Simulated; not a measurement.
# NbTe4: one candidate of a structure search, part 2 of 3

Aim: relax a trial structure of NbTe4 and see where it ends.

DFT PBE, scalar-relativistic, plane waves, PAW.

**5. Final relaxation**

The end of the coarse run is made exact in the group found at a tolerance of 0.06 Å and reduced to its primitive cell.

Contents of input.yaml:

```yaml
crystal:
  lattice:
    - [5.6069123546, 0.0, 0.0]
    - [0.0, 5.6069123546, 0.0]
    - [0.0, 0.0, 5.6069123546]
  atoms:
    - { symbol: Nb, position: [0.5, 0.5, 0.5], spin: 3.25 }
    - { symbol: Te, position: [0.5, 0.0, 0.0], spin: -0.24 }
    - { symbol: Te, position: [0.0, 0.5, 0.0], spin: -0.24 }
    - { symbol: Te, position: [0.0, 0.0, 0.5], spin: -0.24 }
    - { symbol: Te, position: [0.0, 0.0, 0.0] }
basis:
  ecutwfc: 420
kpoints:
  mp_grid: { grid: [8, 8, 8] }
hamiltonian:
  xc: pbe
scf:
  occupations: { method: gaussian, width: 0.1 }
output:
  forces: true
  stress: true
  eigenvalues: true
  populations: true
  write_density: true
  write_potential: true
  elf: true
  volumetric_format: npy
magnetization:
  spin_polarized: true
relax:
  adjacent_minimum: "off"
  f_tol: 0.01
  max_steps: 80
  cell: { stress_tol: 0.05 }
```

Launch:

```bash
$ dft run input.yaml --threads 1 --pin off --max-ram 2560MiB --backend cpu --events-out ev --progress --plain --runs-dir out
```

Log:

```text
Warning: RAYON_NUM_THREADS=1 ignored (pool sized by the plan → 1); use --threads N
Engine: dft, x86_64-unknown-linux-gnu
Pseudopotentials: kind: paw
Pseudopotential: Nb, paw, valence charge 13, recommended cutoff 420 eV (normal), Nb.paw
Pseudopotential: Te, paw, valence charge 16, recommended cutoff 420 eV (normal), Te.paw
Functional definition: PBE
  parameter kappa = 0.804
  parameter beta = 0.06672455060314922
  exchange = pbe_x(kappa = kappa, mu = beta*pi^2/3)
  correlation = pbe_c(beta = beta)
Crystal: 5 atoms, lattice volume = 176.267 Å³
Basis set: ecut = 420 eV, 3407 PW (Γ), exchange–correlation on 80×80×80 points (8 copies of the dense FFT grid, shifted against one another)
Bands: 49, of which v1, the nominal top of the filled ones, is band 39 counted from 1 (38 counted from 0)
Symmetry: 48 space group operations
Space group: Pm-3m (ITA 221), of the structure as read, at distance tolerance 5.6e-5 Å
Magnetic group: BNS 221.92 (UNI 1594), of the structure as read, at distance tolerance 5.6e-5 Å
k-points: 35 of 512
Non-local potential: Nb, projectors of the file, l = 0: 3, l = 1: 2, l = 2: 2, l = 3: 1
Non-local potential: Te, projectors of the file, l = 0: 2, l = 1: 2, l = 2: 2, l = 3: 2
PAW form: soft (Blöchl's): semilocal exchange-correlation on the pseudo side does not see the compensation charge
PAW one-centre angular grid: Nb, 590 points (default); XC on 64 Gauss nodes
PAW one-centre angular grid: Te, 590 points (default); XC on 64 Gauss nodes
Initial density: superposition of atomic densities (chi_scale 0.1, normalization cell, long waves kept (reshape's long-wave potential 0.01 eV rms))
Starting moments: Σ|m| = 3.97 μB on 4 of 5 sites
Initial wavefunctions: pseudopotential atomic-orbital guess
Functional: x = pbe(κ = 0.804, μ = 0.2195149727645171), c = pbe(β = 0.06672455060314922)
iter 1 solved again at ethr=1.61e-3 eV; its pass at ethr=3.10e-3 eV (dr2=1.24e0 eV) is discarded
SCF iter   1: F=—  HF=-32466.592964 eV  |F-HF|=—  |Δ(HF+E_count)|=         —  Δρ=8.77e-3 (↑8.77e-3 ↓8.60e-3)  dr2=1.23e0  dr2_m=1.81e-2  M=2.672 μB ∫|m|=4.088 μB  β_m=0.30  ethr=1.61e-3  ⟨swp⟩=1.1  Hψ=17819  notcnv=0
Mixer restart at iter 1: flushing history
preconditioner: auto → Kerker (q_TF=auto, 2.377 Å⁻¹)  [metal: Δε(μ)=0.012 eV  Ē_g=7.374 eV  σ=0.100 eV  W_gap=0.07  n_scr=32 (ndim 8)  ℏωp=15.1 eV  f_vac=0.012  D(μ)=4.58/eV (n_scr^D=26)]
spin=Collinear: Kerker preconditioning applied to the charge; magnetization (m = ρ↑ − ρ↓) channel mixes plain (no charge-response kernel on spin).
SCF iter   2: F=—  HF=-32466.515367 eV  |F-HF|=—  |Δ(HF+E_count)|=   7.76e-2  Δρ=6.79e-3 (↑6.51e-3 ↓6.79e-3)  dr2=7.40e-1  dr2_m=9.46e-3  M=2.619 μB ∫|m|=4.125 μB  β_m=0.65  ethr=1.59e-3  ⟨swp⟩=1.7  Hψ=3575  notcnv=0
SCF iter   3: F=—  HF=-32466.438336 eV  |F-HF|=—  |Δ(HF+E_count)|=   7.70e-2  Δρ=2.06e-3 (↑2.06e-3 ↓1.94e-3)  dr2=7.43e-2  dr2_m=6.78e-4  M=2.437 μB ∫|m|=4.245 μB  β_m=0.82  ethr=9.61e-4  ⟨swp⟩=3.3  Hψ=5553  notcnv=0  defer=7
SCF iter   4: F=—  HF=-32466.415212 eV  |F-HF|=—  |Δ(HF+E_count)|=         —  Δρ=1.76e-3 (↑1.76e-3 ↓7.17e-4)  dr2=8.97e-3  dr2_m=1.65e-3  M=2.418 μB ∫|m|=4.377 μB  β_m=0.82  ethr=9.66e-5  ⟨swp⟩=2.0  Hψ=5355  notcnv=0  defer=171
Mixer restart at iter 4: flushing history
SCF iter   5: F=—  HF=-32466.428620 eV  |F-HF|=—  |Δ(HF+E_count)|=   1.34e-2  Δρ=1.07e-3 (↑1.07e-3 ↓3.87e-4)  dr2=1.11e-2  dr2_m=3.14e-4  M=2.440 μB ∫|m|=4.411 μB  β_m=0.91  ethr=1.16e-5  ⟨swp⟩=2.0  Hψ=4631  notcnv=0  defer=155
SCF iter   6: F=—  HF=-32466.428932 eV  |F-HF|=—  |Δ(HF+E_count)|=   3.12e-4  Δρ=3.60e-4 (↑3.60e-4 ↓3.22e-4)  dr2=2.99e-3  dr2_m=2.17e-5  M=2.437 μB ∫|m|=4.408 μB  β_m=0.96  ethr=1.16e-5  ⟨swp⟩=1.8  Hψ=3796  notcnv=0  defer=159
SCF iter   7: F=—  HF=-32466.428977 eV  |F-HF|=—  |Δ(HF+E_count)|=   4.52e-5  Δρ=1.26e-4 (↑1.26e-4 ↓1.16e-4)  dr2=2.68e-4  dr2_m=9.50e-7  M=2.422 μB ∫|m|=4.384 μB  β_m=0.98  ethr=3.88e-6  ⟨swp⟩=1.0  Hψ=3431  notcnv=0  defer=157
SCF iter   8: F=—  HF=-32466.429052 eV  |F-HF|=—  |Δ(HF+E_count)|=   7.49e-5  Δρ=5.02e-5 (↑4.95e-5 ↓5.02e-5)  dr2=3.25e-5  dr2_m=2.96e-7  M=2.423 μB ∫|m|=4.383 μB  β_m=0.93  ethr=3.48e-7  ⟨swp⟩=2.0  Hψ=6077  notcnv=0  defer=167
SCF iter   9: F=—  HF=-32466.429056 eV  |F-HF|=—  |Δ(HF+E_count)|=   3.62e-6  Δρ=2.53e-5 (↑2.53e-5 ↓1.57e-5)  dr2=5.79e-6  dr2_m=1.20e-7  M=2.423 μB ∫|m|=4.383 μB  β_m=0.96  ethr=4.22e-8  ⟨swp⟩=2.0  Hψ=6057  notcnv=0  defer=171
SCF iter  10: F=—  HF=-32466.429056 eV  |F-HF|=—  |Δ(HF+E_count)|=   4.45e-7  Δρ=1.04e-5 (↑1.04e-5 ↓4.32e-6)  dr2=8.10e-7  dr2_m=2.88e-8  M=2.424 μB ∫|m|=4.383 μB  β_m=0.98  ethr=7.52e-9  ⟨swp⟩=2.0  Hψ=4363  notcnv=0  defer=172
SCF iter  11: F=—  HF=-32466.429056 eV  |F-HF|=—  |Δ(HF+E_count)|=   2.80e-7  Δρ=2.17e-6 (↑2.17e-6 ↓1.28e-6)  dr2=2.88e-8  dr2_m=1.34e-9  M=2.424 μB ∫|m|=4.383 μB  β_m=0.99  ethr=1.05e-9  ⟨swp⟩=2.0  Hψ=3977  notcnv=0  defer=172
SCF iter  12: F=-32466.429056 eV  HF=-32466.429056 eV  |F-HF|=8.69e-8  |Δ(HF+E_count)|=   2.20e-8  Δρ=3.25e-6 (↑3.25e-6 ↓9.13e-7)  dr2=9.72e-8  dr2_m=3.31e-9  M=2.424 μB ∫|m|=4.383 μB  ethr=3.74e-11  ⟨swp⟩=12.3  Hψ=22037  notcnv=0
SCF 1 converged in 12 iterations: F = -32466.429056 eV  dr2 = 9.72e-8
relax step   1: F+E_penalty+E_count = -32466.42905632 eV  Δ(F+E_penalty+E_count) = +0.000e0 eV  max|allowed force component| = 2.794e-28 eV/Å  Δτ_max = 0.0000 Å  P = +1.355 GPa  Ω = 176.267 Å³  (12 SCF iters, dr2 threshold 1.00e-7 eV, accepted)
[... 18 lines left out ...]
relax step   2: F+E_penalty+E_count = -32466.45339806 eV  Δ(F+E_penalty+E_count) = -2.434e-2 eV  max|allowed force component| = 9.729e-29 eV/Å  Δτ_max = 0.0000 Å  P = +0.002 GPa  Ω = 182.427 Å³  energy of the carried Pulay correction = -8.845e-4 eV  (9 SCF iters, dr2 threshold 5.00e-7 eV, accepted)
[... 14 lines left out ...]
relax step   3: F+E_penalty+E_count = -32466.45427019 eV  Δ(F+E_penalty+E_count) = -8.721e-4 eV  max|allowed force component| = 6.374e-29 eV/Å  Δτ_max = 0.0000 Å  P = +0.001 GPa  Ω = 182.427 Å³  stress off target by 7.39e-4 GPa  SCF on the basis re-selected at this cell (its energy is not comparable with the rows above)  (9 SCF iters)
basis re-selected at this cell: Δ(F+E_penalty+E_count) = -8.721e-4 eV, ΔP = -0.001 GPa vs the last step (what re-selecting the basis moved, of the pressure what is left beyond the Pulay correction that the steps carried, after the strain that the cell walked since its last selection, with what the two solves' SCF thresholds leave and, on support functions, any second-order correction that the steps lacked; it is no measure of the basis error at this ecutwfc). This SCF's stress stands 7.39e-4 GPa from its target on what of the cell is left free (relax.cell.stress_tol is 5.00e-2 GPa) and its largest allowed force component is 6.37e-29 eV/Å (relax.f_tol is 1.00e-2 eV/Å): within both
SCF converged after 9 iterations
Magnetization: 2.4131 μB (39.7066 up, 37.2934 down)
Absolute magnetization: 4.4907 μB (∫|ρ↑−ρ↓|, with the PAW one-centre terms)
Spin contamination: 0.6742 ħ² per cell (⟨S²⟩ above its minimum at these occupations)
Per-site moments (μB) at R_I (Å): [(3.1085143971484763, 1.6542646015723461), (-0.21190471897875648, 1.1697417176486684), (-0.21190471897875626, 1.1697417176486684), (-0.21190471897875635, 1.1697417176486684), (0.00723741609852927, 1.1697417176486684)]
Free energy (F): -32466.454270 eV
Harris-Foulkes:  -32466.454270 eV  (|F-HF|=1.46e-11)
Internal energy: -32466.435868 eV  (E = F + TS)
E sigma→0 (E₀):  -32466.445069 eV
Entropy (-TS):   -0.018403 eV (-3.681 meV/atom)
Fermi energy:    7.634639 eV
--- Per-component energies (eV) ---
  E_band       = -1327.397172
  E_kinetic    = 1108.549852
  E_local      = -7134.084724  (includes V_loc(G=0)·N_el)
  E_nonlocal   = -1115.360230
  E_hartree    = 4031.227813
  E_xc         = -666.299853
  E_vxc        = -620.863521  (∫ρ·V_xc dr)
  E_paw        = -21724.079421  (= ΣΔE_a)
  E_vpaw       = -1628.093513  (= ΣTr[D̂ρ^β])
  E_aug_tail   = -0.000757  (compensation charges beyond the density's cutoff)
  E_ewald      = -6966.388548
  E_smearing   = -0.018403  (= −TS)
  E_closure    = 0.000000  (closes the sum)
  Σ components = -32466.454270   (vs F -32466.454270, Δ=0.00e0)
--- Forces (eV/Å), atoms counted from 1 ---
  atom   1  Nb    -0.00000000     0.00000000    -0.00000000
  atom   2  Te     0.00000000     0.00000000     0.00000000
  atom   3  Te     0.00000000     0.00000000     0.00000000
  atom   4  Te    -0.00000000    -0.00000000     0.00000000
  atom   5  Te     0.00000000     0.00000000     0.00000000
  max |Σ_I F_I| component: 1.02e-28 eV/Å
--- Stress (GPa, compression-positive) ---
        0.000739       0.000000       0.000000
        0.000000       0.000739       0.000000
       -0.000000       0.000000       0.000739
  P = ⅓ Tr σ = 0.0007 GPa (0.007 kbar)
--- Band table (eV; the first three rows and the last of 70) ---
  k-point 0 ↑: bands = ["-48.4540", "-30.3047", "-30.3047", "-30.2766", "-30.2766", "-30.2766", "-29.1737", "-29.1513", "-29.1513", "-29.0999", "-29.0999", "-29.0999", "-29.0958", "-29.0958", "-29.0958", "-28.9219", "-28.9219", "-28.9204", "-28.9204", "-28.9204", "-28.9192", "-24.6097", "-24.6097", "-24.6097", "-6.3872", "-2.5630", "-2.5630", "-0.6268", "1.4935", "1.4935", "1.4935", "6.5739", "6.5739", "6.5739", "6.7965", "6.7965", "6.7965", "7.0071", "7.0071", "7.1433", "7.1433", "7.1433", "7.3467", "11.6970", "11.6970", "11.6970", "12.6231", "12.6231", "12.6231"]
[... 3 lines left out ...]
--- Relaxed structure (2 steps of the walk, 2 accepted, 1 SCFs on fresh bases) ---
  F+E_penalty+E_count = -32466.45427019 eV   max|allowed force component| = 6.374e-29 eV/Å   (the final SCF, on the basis selected at the relaxed cell)
  cell:  # Å, volume = 182.4266 Å³
    - [5.671474994660211, -5.6172956711294385e-34, 0.0]
    - [-5.6172956711294385e-34, 5.671474994660211, 0.0]
    - [0.0, 0.0, 5.671474994660211]
  atoms:
    - { symbol: Nb, position: [0.49999999999999994, 0.49999999999999994, 0.49999999999999994] }
    - { symbol: Te, position: [0.49999999999999994, 2.152550320306852e-34, -3.434920723893913e-35] }
    - { symbol: Te, position: [-3.5952170243422945e-34, 0.49999999999999994, 3.434920723893913e-35] }
    - { symbol: Te, position: [-1.1907725176165565e-34, -4.808889013451477e-35, 0.49999999999999994] }
    - { symbol: Te, position: [4.121904868672694e-35, -5.953862588082781e-35, -2.289947149262608e-35] }
--- Löwdin populations: 5 sites ---
  site symbol       q [e]    m [muB]
     0     Nb     12.5040     3.5082
     1     Te     16.2140    -0.3850
     2     Te     16.2140    -0.3850
     3     Te     16.2140    -0.3850
     4     Te     15.5262     0.0227
  spilling = 0.004256 (of n_electrons = 77.000000)
```

Run time: 5.1 min. Hardware: 1 thread of Intel Xeon at 2.50GHz (Skylake/Cascade Lake), shared host; peak memory 0.78 GiB.

Step by step:

| step | E - E(step 1) (eV/cell) | largest force component (eV/Å) | pressure (GPa) | volume (Å³) |
| --- | --- | --- | --- | --- |
| 1 | 0.0000 | 0.0000 | 1.35 | 176.27 |
| 2 | -0.0243 | 0.0000 | 0.00 | 182.43 |
| 3 | -0.0252 | 0.0000 | 0.00 | 182.43 |

Step 1 is the start. Step 3 repeats the geometry before it on a plane-wave basis chosen anew for that cell, so its energy need not be comparable with the rows above.

|  | before | after | change |
| --- | --- | --- | --- |
| a (Å) | 5.607 | 5.671 | +1.2 % |
| b (Å) | 5.607 | 5.671 | +1.2 % |
| c (Å) | 5.607 | 5.671 | +1.2 % |
| volume (Å³/atom) | 35.25 | 36.49 | +3.5 % |
| shortest distance (Å) | 2.803 | 2.836 | +1.2 % |
| space group (0.01 Å) | Pm-3m | Pm-3m | same |

Forces and stress were held to the start's 48 operations: a distortion of lower symmetry was not tested.

By site:

```
atom  moment in the atom's sphere (μB)  Löwdin electrons
 Nb1                              3.11             12.50
 Te2                             -0.21             16.21
 Te3                             -0.21             16.21
 Te4                             -0.21             16.21
 Te5                              0.01             15.53
```

The Löwdin counts miss 0.33 of the 77 electrons, which the atomic orbitals do not span, so they are no charges.

Density in a lattice plane of the grid's cell (edges 5.67 and 5.67 Å, at 0.500 of the third edge), which holds Nb and Te.

Ten even steps from '0' (0.02 e/Å³) to '9' (16.92 e/Å³):
```
752000000000000000000025
221000000000000000000012
000000000000000000000000
000000000000000000000000
000000000000000000000000
000000000000000000000000
000000000000000000000000
000000000011211000000000
000000000122322100000000
000000000122222100000000
000000000122322100000000
000000000011211000000000
000000000000000000000000
000000000000000000000000
000000000000000000000000
000000000000000000000000
000000000000000000000000
221000000000000000000012
752000000000000000000025
974100000000000000000147
```
Columns run along the first of these edges and rows up along the second, over one cell in 24 and 20 even steps from the bottom left corner. Atoms in the plane (fractional): Nb at (0.50, 0.50), Te at (1.00, 0.00).

ELF in the same plane.

Ten even steps from '0' (0.01) to '9' (0.77):
```
002579973100000137997520
235789963100000136998753
667899852111111125899876
889998642111111124689998
999876422122222122467899
666543221234443212234566
222222112468886421122222
000111224799999742211100
000011236998689963211000
000011247995259974211000
000011236998689963211000
000111224799999742211100
222222112468886421122222
666543221234443212234566
999876422122222122467899
889998642111111124689998
667899852111111125899876
235789963100000136998753
002579973100000137997520
301478973100000137987410
```
Columns run along the first of these edges and rows up along the second, over one cell in 24 and 20 even steps from the bottom left corner. Atoms in the plane (fractional): Nb at (0.50, 0.50), Te at (1.00, 0.00).

Both are smooth fields of the valence electrons: close to the nuclei they are not physical.

Spin density (up less down) in a lattice plane of the grid's cell (edges 5.67 and 5.67 Å, at 0.500 of the third edge), which holds Nb and Te.

Ten even steps from ' ' (-0.04 e/Å³) to '@' (0.55 e/Å³):
```
                                                
                                                
                                                
                  ..............                
              ......................            
            ......::::------::::......          
          ......::--==**##**==--::......        
          ....::--++##@@@@@@##++--::....        
        ......--++%%@@%%%%%%@@%%++--......      
        ......--**@@@@@@@@@@@@@@**--......      
        ......--++%%@@%%%%%%@@%%++--......      
          ....::--++##@@@@@@##++--::....        
          ......::--==**##**==--::......        
            ......::::------::::......          
              ......................            
                  ..............                
                                                
                                                
                                                
                                                
```
Columns run along the first of these edges and rows up along the second, over one cell in 24 and 20 even steps from the bottom left corner. Atoms in the plane (fractional): Nb at (0.50, 0.50), Te at (1.00, 0.00).

Outside the cores ELF peaks at 0.77 beside Te, off the lines to its neighbours, 1.4 Å from Te; 0.59 on the Te–Te line, 1.2 Å from Te.

(Continued in part 3 of 3.)
